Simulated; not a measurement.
This script drives the program's Python interface.

`methods.py`
```python
# -*- coding: utf-8 -*-
'''CH5GaO2 at several levels of theory.'''

import dft as az

geometry_ang = [
    ('O', (-0.3773, 0.642, -1.4432)),
    ('C', (0.6789, 0.1428, -0.8061)),
    ('Ga', (0.434, -0.1743, 1.22)),
    ('O', (-0.879, -0.2971, 1.8298)),
    ('H', (-1.1471, 0.0193, -1.3248)),
    ('H', (1.1483, 0.9357, -0.1627)),
    ('H', (1.4477, -0.1992, -1.5537)),
    ('H', (0.2085, -1.6573, 0.5933)),
    ('H', (-1.4256, 0.5419, 1.6303)),
]
geometry = az.Crystal.molecule()
for symbol, xyz in geometry_ang:
    geometry = geometry.atom(symbol, xyz)

calc = geometry.calculation().basis(gaussian='def2-SVP')

methods = ['mp2', 'ccsd', 'ccsd_t']
reports = [calc.correlation(m).run(threads=1).report for m in methods]
print(f'Hartree-Fock reference {reports[0]["reference_energy_ev"] / 27.211386246:.6f} Ha')
best = reports[-1]['free_energy_ev'] - reports[-1]['reference_energy_ev']
for method, each in zip(methods, reports):
    gained = each['free_energy_ev'] - each['reference_energy_ev']
    print(f'{method:8s} total {each["free_energy_ev"] / 27.211386246:.6f} Ha  correlation {gained:9.4f} eV  ({100 * gained / best:.1f} % of the last)')
```

It is started by `python methods.py`. How long does it take on 1 thread of Arm Neoverse V1, on a shared host, and how much memory does it need?

It took about 85 s, with a peak of 0.48 GiB, for 3 runs of the engine.

```console
$ python methods.py
Hartree-Fock reference -2113.032429 Ha
mp2      total -2113.789628 Ha  correlation  -20.6044 eV  (94.1 % of the last)
ccsd     total -2113.810633 Ha  correlation  -21.1760 eV  (96.7 % of the last)
ccsd_t   total -2113.837436 Ha  correlation  -21.9054 eV  (100.0 % of the last)
```

Reading the output:
- Total energies depend on the basis set; only differences at equal settings carry meaning.
- The geometry is a force-field or estimated start, not a minimum of this method, and the basis set is short of its limit. A lower total doesn't mark the better method: functionals have no common bound, and MP2 and coupled cluster aren't variational.
- Inner cores stay frozen; a filled d shell under the valence of the heavier atoms is correlated with it.
